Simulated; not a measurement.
# TaBr2: what a guessed cell relaxes into, part 3 of 3

The task: take a trial cell of TaBr2 to zero force and stress.

DFT PBE, scalar-relativistic, plane waves, PAW. The steps go on from the part before.

### 6 Relaxing again on a mesh for the new cell

input.yaml

```yaml
crystal:
  lattice:
    - [6.6778433935, 0.0, 0.0]
    - [0.0, 6.6778433935, 0.0]
    - [0.0, 0.0, 3.2783351289]
  atoms:
    - { symbol: Ta, position: [0.0, 0.0, 0.0] }
    - { symbol: Ta, position: [0.5, 0.5, 0.5] }
    - { symbol: Br, position: [0.2781926454, 0.2781926454, 0.0] }
    - { symbol: Br, position: [0.2218073546, 0.7781926454, 0.5] }
    - { symbol: Br, position: [0.7218073546, 0.7218073546, 0.0] }
    - { symbol: Br, position: [0.7781926454, 0.2218073546, 0.5] }
basis:
  ecutwfc: 420
kpoints:
  mp_grid: { grid: [6, 6, 12] }
hamiltonian:
  xc: pbe
scf:
  occupations: { method: gaussian, width: 0.1 }
output:
  forces: true
  stress: true
  eigenvalues: true
relax:
  adjacent_minimum: "off"
  f_tol: 0.01
  max_steps: 80
  cell: { stress_tol: 0.05 }
```

The run is started by

```bash
dft run input.yaml --threads 1 --pin off --max-ram 2560MiB --backend cpu --events-out ev --progress --plain --runs-dir out
```

Output:

```text
Warning: RAYON_NUM_THREADS=1 ignored (pool sized by the plan → 1); use --threads N
Engine: dft, aarch64-unknown-linux-gnu
Pseudopotentials: kind: paw
Pseudopotential: Ta, paw, valence charge 13, recommended cutoff 420 eV (normal), Ta.paw
Pseudopotential: Br, paw, valence charge 7, recommended cutoff 420 eV (normal), Br.paw
Functional definition: PBE
  parameter kappa = 0.804
  parameter beta = 0.06672455060314922
  exchange = pbe_x(kappa = kappa, mu = beta*pi^2/3)
  correlation = pbe_c(beta = beta)
Crystal: 6 atoms, lattice volume = 146.193 Å³
Basis set: ecut = 420 eV, 2875 PW (Γ), exchange–correlation on 90×90×48 points (8 copies of the dense FFT grid, shifted against one another)
Bands: 33, of which v1, the nominal top of the filled ones, is band 27 counted from 1 (26 counted from 0)
Symmetry: 16 space group operations
Space group: P42/mnm (ITA 136), of the structure as read, at distance tolerance 5.3e-5 Å
k-points: 70 of 432
Non-local potential: Ta, projectors of the file, l = 0: 3, l = 1: 2, l = 2: 2, l = 3: 1
Non-local potential: Br, projectors of the file, l = 0: 2, l = 1: 2, l = 2: 2
PAW form: soft (Blöchl's): semilocal exchange-correlation on the pseudo side does not see the compensation charge
PAW one-centre angular grid: Ta, 590 points (default); XC on 64 Gauss nodes
PAW one-centre angular grid: Br, 110 points (default); XC on 64 Gauss nodes
Initial density: superposition of atomic densities (neutral atoms: chi_scale 0, normalization atom), corrected by the library's trained network
Initial wavefunctions: pseudopotential atomic-orbital guess
Functional: x = pbe(κ = 0.804, μ = 0.2195149727645171), c = pbe(β = 0.06672455060314922)
SCF iter   1: F=—  HF=-30997.868869 eV  |F-HF|=—  |Δ(HF+E_count)|=         —  Δρ=6.74e-3  dr2=7.26e-2  ethr=1.77e-3  ⟨swp⟩=7.1  Hψ=11141  notcnv=0
preconditioner: auto → LDOS  [metal: Δε(μ)=0.010 eV  Ē_g=8.648 eV  σ=0.100 eV  W_gap=0.06  n_scr=30 (ndim 8)  ℏωp=18.9 eV  f_vac=0.054  D(μ)=5.43/eV (n_scr^D=38)  β→1.0]
SCF iter   2: F=—  HF=-30997.853024 eV  |F-HF|=—  |Δ(HF+E_count)|=   1.58e-2  Δρ=4.06e-3  dr2=1.79e-2  ethr=1.34e-4  ⟨swp⟩=2.1  Hψ=4985  notcnv=0  defer=45
SCF iter   3: F=—  HF=-30997.848977 eV  |F-HF|=—  |Δ(HF+E_count)|=   4.05e-3  Δρ=5.29e-4  dr2=5.15e-4  ethr=3.31e-5  ⟨swp⟩=2.1  Hψ=3928  notcnv=0  defer=45
SCF iter   4: F=—  HF=-30997.849015 eV  |F-HF|=—  |Δ(HF+E_count)|=   3.86e-5  Δρ=1.92e-4  dr2=4.69e-5  ethr=9.54e-7  ⟨swp⟩=2.5  Hψ=3578  notcnv=0  defer=45
SCF iter   5: F=—  HF=-30997.848991 eV  |F-HF|=—  |Δ(HF+E_count)|=   2.44e-5  Δρ=4.55e-5  dr2=1.91e-6  ethr=8.69e-8  ⟨swp⟩=2.0  Hψ=3521  notcnv=0  defer=34
SCF iter   6: F=—  HF=-30997.848992 eV  |F-HF|=—  |Δ(HF+E_count)|=   9.45e-7  Δρ=1.12e-5  dr2=1.41e-7  ethr=3.53e-9  ⟨swp⟩=3.1  Hψ=4507  notcnv=0  defer=34
SCF iter   7: F=-30997.848992 eV  HF=-30997.848992 eV  |F-HF|=3.42e-9  |Δ(HF+E_count)|=   7.10e-8  Δρ=2.65e-6  dr2=7.13e-9  ethr=1.85e-10  ⟨swp⟩=8.5  Hψ=9997  notcnv=0
SCF 1 converged in 7 iterations: F = -30997.848992 eV  dr2 = 7.13e-9
relax step   1: F+E_penalty+E_count = -30997.84899176 eV  Δ(F+E_penalty+E_count) = +0.000e0 eV  max|allowed force component| = 6.184e-3 eV/Å  Δτ_max = 0.0000 Å  P = -0.040 GPa  Ω = 146.193 Å³  (7 SCF iters, dr2 threshold 1.00e-7 eV, accepted)
Crystal: 6 atoms, lattice volume = 145.907 Å³
Basis set: ecut = 420 eV, 2859 PW (Γ), exchange–correlation on 90×90×48 points (8 copies of the dense FFT grid, shifted against one another)
Initial density: handed on by an earlier stage of this run
Initial wavefunctions: those handed on with the density
iter 1 solved again at ethr=4.38e-7 eV; its pass at ethr=3.10e-3 eV (dr2=2.37e-4 eV) is discarded
SCF iter   1: F=—  HF=-30997.848992 eV  |F-HF|=—  |Δ(HF+E_count)|=         —  Δρ=3.75e-4  dr2=3.13e-4  ethr=4.38e-7  ⟨swp⟩=3.0  Hψ=13137  notcnv=0
preconditioner: auto → LDOS  [metal: Δε(μ)=0.010 eV  Ē_g=8.672 eV  σ=0.100 eV  W_gap=0.06  n_scr=30 (ndim 8)  ℏωp=19.0 eV  f_vac=0.054  D(μ)=5.31/eV (n_scr^D=38)  β→1.0]
SCF iter   2: F=—  HF=-30997.848912 eV  |F-HF|=—  |Δ(HF+E_count)|=   8.01e-5  Δρ=2.58e-4  dr2=7.57e-5  ethr=4.38e-7  ⟨swp⟩=2.0  Hψ=3884  notcnv=0
SCF iter   3: F=—  HF=-30997.848872 eV  |F-HF|=—  |Δ(HF+E_count)|=   3.97e-5  Δρ=4.21e-5  dr2=3.51e-6  ethr=1.40e-7  ⟨swp⟩=2.2  Hψ=3787  notcnv=0
SCF iter   4: F=—  HF=-30997.848873 eV  |F-HF|=—  |Δ(HF+E_count)|=   4.07e-7  Δρ=1.18e-5  dr2=2.17e-7  ethr=6.50e-9  ⟨swp⟩=2.0  Hψ=3398  notcnv=0
SCF iter   5: F=-30997.848873 eV  HF=-30997.848873 eV  |F-HF|=1.28e-8  |Δ(HF+E_count)|=   1.27e-8  Δρ=3.75e-6  dr2=2.41e-8  ethr=5.82e-11  ⟨swp⟩=7.5  Hψ=10414  notcnv=0
SCF 2 converged in 5 iterations: F = -30997.848873 eV  dr2 = 2.41e-8
relax step   2: F+E_penalty+E_count = -30997.84887285 eV  Δ(F+E_penalty+E_count) = +1.189e-4 eV  max|allowed force component| = 4.972e-3 eV/Å  Δτ_max = 0.0030 Å  P = +0.100 GPa  Ω = 145.907 Å³  energy of the carried Pulay correction = +4.033e-5 eV  (5 SCF iters, dr2 threshold 3.14e-8 eV, rejected (line search))
Crystal: 6 atoms, lattice volume = 146.102 Å³
iter 1 solved again at ethr=1.87e-7 eV; its pass at ethr=3.10e-3 eV (dr2=1.01e-4 eV) is discarded
SCF iter   1: F=—  HF=-30997.849145 eV  |F-HF|=—  |Δ(HF+E_count)|=         —  Δρ=2.37e-4  dr2=1.31e-4  ethr=1.87e-7  ⟨swp⟩=3.0  Hψ=13164  notcnv=0
preconditioner: auto → LDOS  [metal: Δε(μ)=0.006 eV  Ē_g=8.673 eV  σ=0.100 eV  W_gap=0.03  n_scr=30 (ndim 8)  ℏωp=18.9 eV  f_vac=0.054  D(μ)=5.33/eV (n_scr^D=38)  β→1.0]
SCF iter   2: F=—  HF=-30997.849112 eV  |F-HF|=—  |Δ(HF+E_count)|=   3.22e-5  Δρ=1.65e-4  dr2=3.12e-5  ethr=1.87e-7  ⟨swp⟩=2.0  Hψ=3884  notcnv=0
SCF iter   3: F=—  HF=-30997.849081 eV  |F-HF|=—  |Δ(HF+E_count)|=   3.15e-5  Δρ=2.76e-5  dr2=1.63e-6  ethr=5.77e-8  ⟨swp⟩=2.2  Hψ=3887  notcnv=0
SCF iter   4: F=—  HF=-30997.849079 eV  |F-HF|=—  |Δ(HF+E_count)|=   2.06e-6  Δρ=8.00e-6  dr2=1.05e-7  ethr=3.02e-9  ⟨swp⟩=2.0  Hψ=3392  notcnv=0
SCF iter   5: F=—  HF=-30997.849079 eV  |F-HF|=—  |Δ(HF+E_count)|=   9.94e-9  Δρ=2.59e-6  dr2=1.18e-8  ethr=1.94e-10  ⟨swp⟩=2.0  Hψ=3626  notcnv=0
SCF iter   6: F=—  HF=-30997.849079 eV  |F-HF|=—  |Δ(HF+E_count)|=   1.05e-9  Δρ=6.81e-7  dr2=8.45e-10  ethr=2.19e-11  ⟨swp⟩=2.0  Hψ=3369  notcnv=0
SCF iter   7: F=—  HF=-30997.849079 eV  |F-HF|=—  |Δ(HF+E_count)|=  2.18e-11  Δρ=2.05e-7  dr2=6.78e-11  ethr=1.57e-12  ⟨swp⟩=2.0  Hψ=3384  notcnv=0
SCF iter   8: F=-30997.849079 eV  HF=-30997.849079 eV  |F-HF|=3.64e-12  |Δ(HF+E_count)|=  2.18e-11  Δρ=2.99e-8  dr2=6.77e-13  ethr=1.00e-12  ⟨swp⟩=5.0  Hψ=8787  notcnv=0
the search or the solves at the SCF's close seem to have found levels that the self-consistency loop had missed (the run counts 1). By its estimate they hold under 1e-12 electrons; where the run keeps them, the occupations were computed again with them
SCF 3 converged in 8 iterations: F = -30997.849079 eV  dr2 = 6.77e-13
relax step   3: F+E_penalty+E_count = -30997.84907884 eV  Δ(F+E_penalty+E_count) = -8.708e-5 eV  max|allowed force component| = 6.656e-4 eV/Å  Δτ_max = 0.0013 Å  P = +0.002 GPa  Ω = 146.102 Å³  energy of the carried Pulay correction = +1.269e-5 eV  (8 SCF iters, accepted)
Initial wavefunctions: pseudopotential atomic-orbital guess (no wavefunctions were taken with the density)
iter 1 solved again at ethr=1.25e-7 eV; its pass at ethr=3.10e-3 eV (dr2=6.72e-5 eV) is discarded
SCF iter   1: F=—  HF=-30997.849087 eV  |F-HF|=—  |Δ(HF+E_count)|=         —  Δρ=1.30e-6  dr2=9.50e-10  ethr=1.25e-7  ⟨swp⟩=4.0  Hψ=19095  notcnv=0
eigensolver tolerance schedule: the retry pair's looser diagonalisation over-reported the residual by 70795.59 of it (diagonalisation noise at an unbounded share of the residual, at the tolerance the schedule requests for it); recorded, not acted on — ethr = c·dr2/N_el stays at c = 1.0e-1
preconditioner: auto → LDOS  [metal: Δε(μ)=0.007 eV  Ē_g=8.671 eV  σ=0.100 eV  W_gap=0.04  n_scr=30 (ndim 8)  ℏωp=18.9 eV  f_vac=0.054  D(μ)=5.33/eV (n_scr^D=38)  β→1.0]
SCF iter   2: F=—  HF=-30997.849066 eV  |F-HF|=—  |Δ(HF+E_count)|=   2.08e-5  Δρ=7.19e-7  dr2=6.88e-10  ethr=1.76e-12  ⟨swp⟩=4.8  Hψ=7329  notcnv=0
SCF iter   3: F=—  HF=-30997.849066 eV  |F-HF|=—  |Δ(HF+E_count)|=  1.02e-10  Δρ=3.19e-7  dr2=1.35e-10  ethr=1.27e-12  ⟨swp⟩=2.3  Hψ=3201  notcnv=0
SCF iter   4: F=-30997.849066 eV  HF=-30997.849066 eV  |F-HF|=3.64e-12  |Δ(HF+E_count)|=  2.55e-11  Δρ=6.42e-8  dr2=1.08e-11  ethr=1.00e-12  ⟨swp⟩=7.0  Hψ=10294  notcnv=0
SCF 4 converged in 4 iterations: F = -30997.849066 eV  dr2 = 1.08e-11
relax step   4: F+E_penalty+E_count = -30997.84906598 eV  Δ(F+E_penalty+E_count) = +1.286e-5 eV  max|allowed force component| = 6.661e-4 eV/Å  Δτ_max = 0.0000 Å  P = +0.002 GPa  Ω = 146.102 Å³  stress off target by 2.79e-3 GPa  SCF on the basis re-selected at this cell (its energy is not comparable with the rows above)  (4 SCF iters)
basis re-selected at this cell: Δ(F+E_penalty+E_count) = +1.286e-5 eV, ΔP = -0.000 GPa vs the last step (what re-selecting the basis moved, of the pressure what is left beyond the Pulay correction that the steps carried, after the strain that the cell walked since its last selection, with what the two solves' SCF thresholds leave and, on support functions, any second-order correction that the steps lacked; it is no measure of the basis error at this ecutwfc). This SCF's stress stands 2.79e-3 GPa from its target on what of the cell is left free (relax.cell.stress_tol is 5.00e-2 GPa) and its largest allowed force component is 6.66e-4 eV/Å (relax.f_tol is 1.00e-2 eV/Å): within both
SCF converged after 4 iterations
Free energy (F): -30997.849066 eV
Harris-Foulkes:  -30997.849066 eV  (|F-HF|=3.64e-12)
Internal energy: -30997.822409 eV  (E = F + TS)
E sigma→0 (E₀):  -30997.835737 eV
Entropy (-TS):   -0.026657 eV (-4.443 meV/atom)
Fermi energy:    10.036316 eV
--- Per-component energies (eV) ---
  E_band       = -447.499909
  E_kinetic    = 1270.081197
  E_local      = -2984.103185  (includes V_loc(G=0)·N_el)
  E_nonlocal   = 309.754936
  E_hartree    = 1025.315746
  E_xc         = -1493.674743
  E_vxc        = -821.315588  (∫ρ·V_xc dr)
  E_paw        = -25780.222057  (= ΣΔE_a)
  E_vpaw       = -272.548936  (= ΣTr[D̂ρ^β])
  E_aug_tail   = 0.000287  (compensation charges beyond the density's cutoff)
  E_ewald      = -3344.974590
  E_smearing   = -0.026657  (= −TS)
  E_closure    = 0.000000  (closes the sum)
  Σ components = -30997.849066   (vs F -30997.849066, Δ=0.00e0)
--- Forces (eV/Å), atoms counted from 1 ---
  atom   1  Ta     0.00000000    -0.00000000     0.00000000
  atom   2  Ta    -0.00000000     0.00000000    -0.00000000
  atom   3  Br    -0.00066609    -0.00066609    -0.00000000
  atom   4  Br     0.00066609    -0.00066609     0.00000000
  atom   5  Br     0.00066609     0.00066609     0.00000000
  atom   6  Br    -0.00066609     0.00066609    -0.00000000
  max |Σ_I F_I| component: 3.47e-18 eV/Å
--- Stress (GPa, compression-positive) ---
        0.001327       0.000000       0.000000
        0.000000       0.001327       0.000000
        0.000000       0.000000       0.002786
  P = ⅓ Tr σ = 0.0018 GPa (0.018 kbar)
--- Band table (eV; the first three rows and the last of 70) ---
  k-point 0: bands = ["-59.0800", "-59.0800", "-25.7481", "-25.7481", "-25.6767", "-25.6767", "-25.3479", "-25.3468", "-8.1599", "-7.3965", "-7.3965", "-7.3785", "0.9997", "2.8744", "3.0317", "3.4791", "3.4791", "5.7235", "5.7235", "5.8020", "5.8020", "6.3485", "6.4177", "7.0955", "7.4247", "7.7318", "8.9715", "10.5430", "10.5430", "10.8096", "11.1712", "11.5073", "12.6889"]
  k-point 1: bands = ["-59.0794", "-59.0794", "-25.7457", "-25.7457", "-25.6753", "-25.6753", "-25.3634", "-25.3624", "-8.1051", "-7.3727", "-7.3727", "-7.3420", "1.0958", "2.9468", "3.0831", "3.4629", "3.4629", "5.4915", "5.4915", "5.8138", "5.8138", "5.8139", "6.4268", "6.5908", "7.6145", "8.0880", "8.9694", "10.3637", "10.3637", "10.9494", "11.4752", "11.4976", "12.5578"]
  k-point 2: bands = ["-59.0779", "-59.0779", "-25.7391", "-25.7391", "-25.6715", "-25.6715", "-25.4057", "-25.4048", "-7.9485", "-7.3064", "-7.3064", "-7.2423", "1.3695", "3.1613", "3.2125", "3.4070", "3.4070", "4.8331", "5.0647", "5.0647", "5.5650", "5.6643", "5.6643", "6.4285", "8.1080", "8.7257", "8.9734", "10.0612", "10.0612", "11.2182", "11.3676", "12.0176", "12.3866"]
  k-point 69: bands = ["-59.0717", "-59.0717", "-25.7121", "-25.7121", "-25.6561", "-25.6561", "-25.5755", "-25.5755", "-7.0292", "-7.0292", "-6.9821", "-6.9821", "2.0418", "2.0418", "2.7567", "2.7567", "3.5331", "3.5331", "3.8015", "3.8015", "5.5058", "5.5058", "5.7482", "5.7482", "9.0214", "9.0214", "9.6381", "9.6381", "10.9235", "10.9235", "12.0476", "12.0476", "12.4730"]
--- Relaxed structure (3 steps of the walk, 2 accepted, 1 SCFs on fresh bases) ---
  F+E_penalty+E_count = -30997.84906598 eV   max|allowed force component| = 6.661e-4 eV/Å   (the final SCF, on the basis selected at the relaxed cell)
  cell:  # Å, volume = 146.1025 Å³
    - [6.679159257209848, 0.0, 0.0]
    - [0.0, 6.679159257209848, 0.0]
    - [0.0, 0.0, 3.275019627995007]
  atoms:
    - { symbol: Ta, position: [2.705968850015341e-21, 5.411937700030682e-21, 0.0] }
    - { symbol: Ta, position: [0.49999999999999994, 0.49999999999999994, 0.5] }
    - { symbol: Br, position: [0.27806026709018145, 0.27806026709018145, 0.0] }
    - { symbol: Br, position: [0.22193973290981847, 0.7780602670901816, 0.5] }
    - { symbol: Br, position: [0.7219397329098184, 0.7219397329098184, 0.0] }
    - { symbol: Br, position: [0.7780602670901816, 0.22193973290981847, 0.5] }
```

It took 82 s on 1 thread of Arm Neoverse V2, shared host; peak memory 0.54 GiB.

The steps of the relaxation:

```
step  E - E(step 1) (eV/cell)  largest force component (eV/Å)  pressure (GPa)  volume (Å³)
   1                   0.0000                          0.0062           -0.04       146.19
   2                   0.0001                          0.0050            0.10       145.91
   3                  -0.0001                          0.0007            0.00       146.10
   4                  -0.0001                          0.0007            0.00       146.10
```

Step 1 is the start. Step 4 repeats the geometry before it on a plane-wave basis chosen anew for that cell, so its energy need not be comparable with the rows above. Step 2 was tried and not accepted.

|  | before | after | change |
| --- | --- | --- | --- |
| a (Å) | 6.678 | 6.679 | 0.0 % |
| b (Å) | 6.678 | 6.679 | 0.0 % |
| c (Å) | 3.278 | 3.275 | -0.1 % |
| volume (Å³/atom) | 24.37 | 24.35 | -0.1 % |
| shortest distance (Å) | 2.627 | 2.626 | 0.0 % |
| space group (0.01 Å) | P4_2/mnm | P4_2/mnm | same |

The run keeps the 16 symmetry operations of the start, so it could not have lowered the symmetry.

### 7 Outcome

This closing draws on all 3 parts. Changes of volume or cell count from the first structure of part 1.

| quantity | value |
| --- | --- |
| symmetry at the end (tolerance 0.05 Å) | space group P4_2/mnm (No. 136) |
| conventional cell | a = 6.679 Å, b = 6.679 Å, c = 3.275 Å, α = 90.00°, β = 90.00°, γ = 90.00° |
| volume | 24.35 Å³/atom |
| energy over the elements | -0.10 eV/atom |
| gap on the mesh | none (metal) |

The space group P4_2/mnm (No. 136) is kept, and the volume per atom shrinks by 17.5 % from the first guess. A negative formation energy is needed for stability but isn't enough; other structures and compounds were not set against it here. No finished test with a distortion of lower symmetry is shown, so the end may be a saddle point. Spin-orbit coupling is left out for Ta. Other magnetic orders were not searched.
